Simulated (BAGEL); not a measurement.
# CH6B2O (SMILES BOBC) at RI-MP2/6-31G(d) (density fitting with qzvpp-jkfit, spherical functions)

Aim: the energy change on altering one bond length of CH6B2O at RI-MP2/6-31G* (density fitting with qzvpp-jkfit, spherical functions), from 2 runs. 

Program for the calculation: BAGEL 1.2.2.

### Step 1. The molecule

The species is CH6B2O (10 atoms), typed as a singlet with charge 0. As SMILES, `BOBC`. The shape comes from GFN2-xTB, which is rough for such elements, and wasn't checked as a minimum.

Bond lengths: B1–O2 1.295 Å, O2–B3 1.300 Å, B3–C4 1.595 Å, B1–H5 1.181 Å, B1–H6 1.181 Å, B3–H7 1.183 Å, C4–H8 1.088 Å, C4–H9 1.088 Å, C4–H10 1.087 Å. Some angles: B1–O2–B3 178.9°, O2–B3–C4 121.0°, O2–B1–H5 119.5°, O2–B1–H6 119.6°, O2–B3–H7 118.6°, C4–B3–H7 120.3°, B3–C4–H8 110.5°, B3–C4–H9 111.0°, B3–C4–H10 112.8°, H5–B1–H6 120.9°.

### Step 2. The energy at RI-MP2/6-31G(d) (density fitting with qzvpp-jkfit, spherical functions)

File calc.json:

```json
{ "bagel": [

{
  "title": "molecule",
  "basis": "6-31gs.json",
  "df_basis": "qzvpp-jkfit",
  "angstrom": "true",
  "geometry": [
    { "atom": "B", "xyz": [      -0.622020,       1.579280,      -1.217860 ] },
    { "atom": "O", "xyz": [       0.083870,       0.724090,      -0.548100 ] },
    { "atom": "B", "xyz": [       0.771530,      -0.146190,       0.129650 ] },
    { "atom": "C", "xyz": [       0.047090,      -1.282350,       0.983600 ] },
    { "atom": "H", "xyz": [      -0.926830,       1.336720,      -2.332620 ] },
    { "atom": "H", "xyz": [      -0.948470,       2.592650,      -0.707130 ] },
    { "atom": "H", "xyz": [       1.952100,      -0.084060,       0.098920 ] },
    { "atom": "H", "xyz": [       0.309780,      -2.268620,       0.606340 ] },
    { "atom": "H", "xyz": [       0.369300,      -1.255080,       2.022090 ] },
    { "atom": "H", "xyz": [      -1.036350,      -1.196450,       0.965110 ] }
  ]
},

{
  "title": "hf"
},

{
  "title": "mp2",
  "ncore": 4
}

]}
```

The basis set 6-31G* is read from a file made from the Basis Set Exchange's data (not shown).

The run is started by

```console
BAGEL_NUM_THREADS=1 BAGEL calc.json > calc.out
```

Log:

```text
* using 1 threads per process

  ===============================================================
  ===============================================================

  *** Geometry ***

  { "atom" : "B", "xyz" : [     -1.175447,      2.984407,     -2.301422 ] },
  { "atom" : "O", "xyz" : [      0.158491,      1.368332,     -1.035759 ] },
  { "atom" : "B", "xyz" : [      1.457980,     -0.276259,      0.245003 ] },
  { "atom" : "C", "xyz" : [      0.088987,     -2.423290,      1.858735 ] },
  { "atom" : "H", "xyz" : [     -1.751455,      2.526035,     -4.408013 ] },
  { "atom" : "H", "xyz" : [     -1.792349,      4.899398,     -1.336282 ] },
  { "atom" : "H", "xyz" : [      3.688934,     -0.158850,      0.186932 ] },
  { "atom" : "H", "xyz" : [      0.585399,     -4.287070,      1.145817 ] },
  { "atom" : "H", "xyz" : [      0.697876,     -2.371757,      3.821196 ] },
  { "atom" : "H", "xyz" : [     -1.958418,     -2.260963,      1.823794 ] },

  Number of auxiliary basis functions:      410

  Since a DF basis is specified, we compute 2- and 3-index integrals:
    o Being stored without compression. Storage requirement is 0.015 GB

  Number of basis functions:       68
  Number of electrons      :       30

    * METHOD: MOLECULE                             0.13

  *** RHF ***

  === Nuclear Repulsion ===
   100.9627290783

      * DIIS with orbital gradients will be used.

  === RHF iteration (6-31gs.json) ===
      0       -165.48977090          0.02287487           0.02
      1       -165.61415623          0.01433746           0.02
      2       -165.66581986          0.00207244           0.02
      3       -165.66748346          0.00051927           0.02
      4       -165.66759410          0.00009069           0.02
      5       -165.66759854          0.00001516           0.02
      6       -165.66759869          0.00000419           0.02
      7       -165.66759870          0.00000119           0.02
      8       -165.66759870          0.00000043           0.02
      9       -165.66759870          0.00000013           0.02
     10       -165.66759870          0.00000004           0.02
     11       -165.66759870          0.00000001           0.02
     12       -165.66759870          0.00000000           0.02
    * SCF iteration converged.

    * Permanent dipole moment:
           (    0.013855,     0.122249,    -0.089719) a.u.

    * METHOD: HF                                   0.37

  *** RHF ***

  === Nuclear Repulsion ===
   100.9627290783

      * DIIS with orbital gradients will be used.

  === RHF iteration (6-31gs.json) ===
      0       -165.66759870          0.00000000           0.02
    * SCF iteration converged.

    * Permanent dipole moment:
           (    0.013855,     0.122249,    -0.089719) a.u.

  === DF-MP2 calculation ===

    * freezing 4 orbitals
    * 3-index integral transformation done
    * assembly done

      MP2 correlation energy:   -0.4479188454      0.02

      MP2 total energy:       -166.1155175427

    * METHOD: MP2                                  0.07

  ===============================================================
```

It took 0.7 s on 1 thread of Arm Neoverse V2, shared host.

### Step 3. The distorted shape, same level

File calc.json:

```json
{ "bagel" : [

{
  "title" : "molecule",
  "basis" : "6-31gs.json",
  "df_basis" : "qzvpp-jkfit",
  "angstrom" : true,
  "geometry" : [
    { "atom" : "B", "xyz" : [   -1.186720,    2.263417,   -1.753656 ] },
    { "atom" : "O", "xyz" : [    0.083870,    0.724090,   -0.548100 ] },
    { "atom" : "B", "xyz" : [    0.771530,   -0.146190,    0.129650 ] },
    { "atom" : "C", "xyz" : [    0.047090,   -1.282350,    0.983600 ] },
    { "atom" : "H", "xyz" : [   -1.491530,    2.020857,   -2.868416 ] },
    { "atom" : "H", "xyz" : [   -1.513170,    3.276787,   -1.242926 ] },
    { "atom" : "H", "xyz" : [    1.952100,   -0.084060,    0.098920 ] },
    { "atom" : "H", "xyz" : [    0.309780,   -2.268620,    0.606340 ] },
    { "atom" : "H", "xyz" : [    0.369300,   -1.255080,    2.022090 ] },
    { "atom" : "H", "xyz" : [   -1.036350,   -1.196450,    0.965110 ] }
  ]
},
{
  "title" : "hf"
},
{
  "title" : "mp2",
  "ncore" : 4
}

]}
```

The basis set 6-31G* is read from a file made from the Basis Set Exchange's data (not shown).

The run is started by

```console
BAGEL_NUM_THREADS=1 BAGEL calc.json > calc.out
```

Log:

```text
* using 1 threads per process

  ===============================================================
  ===============================================================

  *** Geometry ***

  { "atom" : "B", "xyz" : [     -2.242576,      4.277238,     -3.313930 ] },
  { "atom" : "O", "xyz" : [      0.158491,      1.368332,     -1.035759 ] },
  { "atom" : "B", "xyz" : [      1.457980,     -0.276259,      0.245003 ] },
  { "atom" : "C", "xyz" : [      0.088987,     -2.423290,      1.858735 ] },
  { "atom" : "H", "xyz" : [     -2.818583,      3.818866,     -5.420521 ] },
  { "atom" : "H", "xyz" : [     -2.859477,      6.192230,     -2.348790 ] },
  { "atom" : "H", "xyz" : [      3.688934,     -0.158850,      0.186932 ] },
  { "atom" : "H", "xyz" : [      0.585399,     -4.287070,      1.145817 ] },
  { "atom" : "H", "xyz" : [      0.697876,     -2.371757,      3.821196 ] },
  { "atom" : "H", "xyz" : [     -1.958418,     -2.260963,      1.823794 ] },

  Number of auxiliary basis functions:      410

  Since a DF basis is specified, we compute 2- and 3-index integrals:
    o Being stored without compression. Storage requirement is 0.015 GB

  Number of basis functions:       68
  Number of electrons      :       30

    * METHOD: MOLECULE                             0.13

  *** RHF ***

  === Nuclear Repulsion ===
    88.7854398401

      * DIIS with orbital gradients will be used.

  === RHF iteration (6-31gs.json) ===
      0       -165.16052651          0.02737387           0.02
      1       -165.09360487          0.03556857           0.02
      2       -165.45698490          0.00338406           0.02
      3       -165.46253770          0.00113844           0.02
      4       -165.46343251          0.00042882           0.02
      5       -165.46364913          0.00020371           0.02
      6       -165.46373181          0.00008204           0.02
      7       -165.46374399          0.00002230           0.02
      8       -165.46374477          0.00000654           0.02
      9       -165.46374481          0.00000325           0.02
     10       -165.46374482          0.00000158           0.02
     11       -165.46374482          0.00000083           0.02
     12       -165.46374482          0.00000039           0.02
     13       -165.46374482          0.00000019           0.02
     14       -165.46374482          0.00000008           0.02
     15       -165.46374482          0.00000003           0.02
     16       -165.46374482          0.00000002           0.02
     17       -165.46374482          0.00000001           0.02
    * SCF iteration converged.

    * Permanent dipole moment:
           (    1.569752,    -1.912280,     1.499230) a.u.

    * METHOD: HF                                   0.46

  *** RHF ***

  === Nuclear Repulsion ===
    88.7854398401

      * DIIS with orbital gradients will be used.

  === RHF iteration (6-31gs.json) ===
      0       -165.46374482          0.00000000           0.02
    * SCF iteration converged.

    * Permanent dipole moment:
           (    1.569751,    -1.912279,     1.499230) a.u.

  === DF-MP2 calculation ===

    * freezing 4 orbitals
    * 3-index integral transformation done
    * assembly done

      MP2 correlation energy:   -0.4606748088      0.02

      MP2 total energy:       -165.9244196324

    * METHOD: MP2                                  0.07

  ===============================================================
```

It took 0.78 s on 1 thread of Arm Neoverse V2, shared host.

### Step 4. Outcome

At RI-MP2/6-31G* (density fitting with qzvpp-jkfit, spherical functions), 4 core orbitals frozen:

| quantity | value |
| --- | --- |
| first shape: total energy | -166.11552 Eh |
| first shape: correlation energy (4 core orbitals frozen) | -447.9 mEh |
| distorted shape: total energy | -165.92442 Eh |
| distorted shape: correlation energy (4 core orbitals frozen) | -460.7 mEh |
| energy change with the B1–O2 bond stretched from 1.295 to 2.332 Å | 5.200 eV |

What this shows: One bond (distorted shape) is far stretched, which a spin-restricted single reference describes badly; perturbation theory on it can break down and give far too much correlation. With the B1–O2 bond stretched from 1.295 to 2.332 Å the energy rises by 5.20 eV (120 kcal/mol). The first shape isn't relaxed at this level, so the change isn't measured from a minimum. A restricted reference can't describe the breaking bond well at this length.
